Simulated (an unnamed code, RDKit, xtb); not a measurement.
# Isomers of C4H8Cl2O, a sample narrowed down, part 2 of 2

A sample of isomers of C4H8Cl2O is drawn. Aim: find which of them has the lowest free energy at 298.15 K, then its properties. The sample is small against all isomers, and the most stable one of this formula need not be in it.

xtb, the unnamed code and PySCF; isolated molecules. Earlier steps stand in the parts before.

## Step 10: c548a at MP2/def2-TZVPP

Input file input.yaml:

```yaml
crystal:
  periodic: [false, false, false]
  atoms:
    - {symbol: C, position_ang: [-0.893433, -1.305203, -1.274175]}
    - {symbol: C, position_ang: [-0.937495, 0.576279, 0.193166]}
    - {symbol: C, position_ang: [-0.050461, 1.787066, 0.465915]}
    - {symbol: C, position_ang: [-1.241756, -0.245024, 1.445366]}
    - {symbol: Cl, position_ang: [-0.861753, 2.967360, 1.557585]}
    - {symbol: Cl, position_ang: [0.235631, -1.034433, 2.114435]}
    - {symbol: O, position_ang: [-0.266432, -0.132532, -0.817215]}
    - {symbol: H, position_ang: [-0.844070, -2.121857, -0.530769]}
    - {symbol: H, position_ang: [-1.954679, -1.128645, -1.540908]}
    - {symbol: H, position_ang: [-0.356437, -1.629338, -2.176876]}
    - {symbol: H, position_ang: [-1.923231, 0.937597, -0.175084]}
    - {symbol: H, position_ang: [0.885949, 1.471237, 0.942480]}
    - {symbol: H, position_ang: [0.170399, 2.295703, -0.479914]}
    - {symbol: H, position_ang: [-1.654621, 0.410010, 2.222481]}
    - {symbol: H, position_ang: [-1.962680, -1.044275, 1.233591]}
basis:
  gaussian:
    orbitals: def2-TZVPP
correlation:
  method: mp2
  frozen_orbitals: {O: 1, Cl: 5, H: 0, C: 1}
```

The run is started by

```
$ dft run input.yaml --threads 4 --pin off --max-ram 7830MiB --events-out events.jsonl --progress --plain --runs-dir runs
```

Log:

```text
Warning: RAYON_NUM_THREADS=4 ignored (pool sized by the plan → 4); use --threads N
Functional definition: HF
  name "HF"
  exchange = exact_x
  correlation = 0
2086 factors; integrals over basis functions are off by at most 1.0e-3 eV
mean field evaluation 1: about -31291.9882 eV, gradient 3.3e1 eV
mean field evaluation 2: about -31292.4082 eV, gradient 3.3e1 eV
mean field evaluation 4: about -31295.4865 eV, gradient 5.9e0 eV
mean field evaluation 8: about -31295.5648 eV, gradient 2.4e-1 eV
mean field -31295.56516552 eV, -1150.0908069369 hartree, gradient 1.8e-6 eV, S^2 0.000000; 0 other end points of the search recorded, 0 dependent functions left out
15 core orbitals not correlated: weight in the atoms' cores, before any rotation towards them, 1.000 or more for the frozen orbitals, at most 0.000 for the correlated occupied ones
reference -31295.56516552 eV, -1150.0908069369 hartree; 22, 22 occupied and 314, 314 virtual orbitals, 2086 factors
second order -35.56044482 eV of doubles, -0.00000000 eV of singles
Total energy: -31331.12561034 eV, -1151.3976291802 hartree
```

Run time: 11 s. Hardware: 4 threads of Arm Neoverse V1, shared host; peak memory 1.3 GiB.

## Step 11: c486a at CCSD(T)/def2-SVP

Input file input.yaml:

```yaml
crystal:
  periodic: [false, false, false]
  atoms:
    - {symbol: C, position_ang: [-2.049459, 2.120308, 0.324586]}
    - {symbol: C, position_ang: [-0.784657, 0.851940, 1.851484]}
    - {symbol: C, position_ang: [0.639365, 0.677527, 2.353907]}
    - {symbol: C, position_ang: [1.632181, 0.427886, 1.231205]}
    - {symbol: Cl, position_ang: [1.276731, -1.117951, 0.372063]}
    - {symbol: Cl, position_ang: [3.313181, 0.418953, 1.867125]}
    - {symbol: O, position_ang: [-0.801997, 1.917270, 0.932747]}
    - {symbol: H, position_ang: [-2.836108, 2.364024, 1.067104]}
    - {symbol: H, position_ang: [-2.381196, 1.227957, -0.243105]}
    - {symbol: H, position_ang: [-1.951581, 2.965096, -0.372163]}
    - {symbol: H, position_ang: [-1.136215, -0.083288, 1.372596]}
    - {symbol: H, position_ang: [-1.457470, 1.057549, 2.709591]}
    - {symbol: H, position_ang: [0.958469, 1.596883, 2.870298]}
    - {symbol: H, position_ang: [0.689807, -0.150626, 3.077193]}
    - {symbol: H, position_ang: [1.578491, 1.214629, 0.472997]}
basis:
  gaussian: {orbitals: def2-SVP}
correlation: {method: ccsd_t, frozen_orbitals: {O: 1, Cl: 5, H: 0, C: 1}}
```

The run is started by

```
$ dft run input.yaml --threads 4 --pin off --max-ram 7830MiB --events-out events.jsonl --progress --plain --runs-dir runs
```

Log, shortened:

```text
Warning: RAYON_NUM_THREADS=4 ignored (pool sized by the plan → 4); use --threads N
[... 2 set-up lines as earlier in the session ...]
[...]
1451 factors; integrals over basis functions are off by at most 1.5e-3 eV
[...]
mean field -31279.68728862 eV, -1149.5073057232 hartree, gradient 1.4e-6 eV, S^2 0.000000; 0 other end points of the search recorded, 0 dependent functions left out
15 core orbitals not correlated: weight in the atoms' cores, before any rotation towards them, 1.000 or more for the frozen orbitals, at most 0.000 for the correlated occupied ones
reference -31279.68728862 eV, -1149.5073057232 hartree; 22, 22 occupied and 109, 109 virtual orbitals, 1451 factors
second order -27.73981077 eV of doubles, -0.00000000 eV of singles
cycle   1  -28.93771211 eV  change    -1.2e0 eV  update   1.1e-1
[...]
cycle   8  -29.77112342 eV  change    2.4e-5 eV  update   4.4e-5
perturbative correction -0.83778403 eV, -0.0307879953 hartree
Total energy: -31310.29619607 eV, -1150.6321623246 hartree
```

Wall time 34 s (4 threads of Arm Neoverse V1, shared host); peak memory 1.2 GiB.

## Step 12: Putting it together

Energies in kcal/mol from c548a; G adds the thermal terms to the CCSD(T)/def2-SVP + MP2/def2-TZVPP - MP2/def2-SVP energy. The columns left of the relaxed level are at the tight-binding geometries.

```tsv
label	SMILES	spin	GFN2-xTB	HF/STO-3G	r2SCAN-D4/def2-SVP	B3LYP-D3(BJ)/def2-SVP	HF/def2-SVP	MP2/def2-SVP	CCSD(T)/def2-SVP + MP2/def2-TZVPP - MP2/def2-SVP	G	share at equilibrium	T1
c548a	COC(CCl)CCl	singlet	0.0	0.0	0.0	0.0	0.0	0.0	0.0	0.0	82.6 %	0.009
c718b	CO[C@H](C)C(Cl)Cl	singlet	-1.3	4.3	0.6	1.3	4.5	0.4	1.6	1.4	7.3 %	0.009
c486a	COCCC(Cl)Cl	singlet	-1.4	1.7	0.8	1.2	2.1	0.8	1.5	1.6	6.0 %	0.009
c488d	ClCCOCCCl	singlet	0.6	-0.4	1.8	1.6	-0.5	2.8	1.9	1.8	4.1 %	0.009
```

Lowest found: c548a, `COC(CCl)CCl`, a singlet. Bond lengths: C2–C3 1.526 Å, C2–C4 1.528 Å, C3–Cl5 1.801 Å, C4–Cl6 1.804 Å, C1–O7 1.406 Å, C2–O7 1.405 Å, C1–H8 1.105 Å, C1–H9 1.108 Å, C1–H10 1.099 Å, C2–H11 1.113 Å, C3–H12 1.097 Å, C3–H13 1.096 Å, C4–H14 1.097 Å, C4–H15 1.097 Å. Some angles: C2–C3–Cl5 111.5°, C3–C2–C4 113.3°, C3–C2–O7 104.6°, C4–C2–O7 114.4°, C2–C4–Cl6 112.1°, C1–O7–C2 116.2°, C2–C3–H12 110.2°, C2–C3–H13 109.3°, Cl5–C3–H12 108.1°, Cl5–C3–H13 108.0°.

```xyz
15

C    -0.8934   -1.3052   -1.2742
C    -0.9375    0.5763    0.1932
C    -0.0505    1.7871    0.4659
C    -1.2418   -0.2450    1.4454
Cl   -0.8618    2.9674    1.5576
Cl    0.2356   -1.0344    2.1144
O    -0.2664   -0.1325   -0.8172
H    -0.8441   -2.1219   -0.5308
H    -1.9547   -1.1286   -1.5409
H    -0.3564   -1.6293   -2.1769
H    -1.9232    0.9376   -0.1751
H     0.8859    1.4712    0.9425
H     0.1704    2.2957   -0.4799
H    -1.6546    0.4100    2.2225
H    -1.9627   -1.0443    1.2336
```

## Step 13: Results

The summary covers parts 1 to 2.

| quantity | value |
| --- | --- |
| lowest structure found | COC(CCl)CCl, singlet |
| next finalist | CO[C@H](C)C(Cl)Cl, singlet, 1.4 kcal/mol higher in G |
| share at equilibrium, among the finalists | 82.6 % |
| funnel | 15 starts, 15 minima at GFN2-xTB, 11 screening runs, 4 relaxed, 4 ranked |

**Reading.** `COC(CCl)CCl` comes out lowest. Its margin of 1.4 kcal/mol is inside the likely error of CCSD(T)/def2-SVP + MP2/def2-TZVPP - MP2/def2-SVP with harmonic terms (about 1.5 kcal/mol), so the order of the first two is not settled. r2SCAN-D4/def2-SVP, B3LYP-D3(BJ)/def2-SVP and MP2/def2-SVP already put its bonding pattern lowest among the structures in one piece; GFN2-xTB favours the singlet COCCC(Cl)Cl; HF/STO-3G and HF/def2-SVP favour the singlet ClCCOCCCl. 7 minima inside the window were never screened. Lowest found is not proven lowest: the search is finite, and each finalist counts with one conformer. Only 4 drawn patterns were tried, so whole families of isomers are missing, and the result ranks this sample alone.
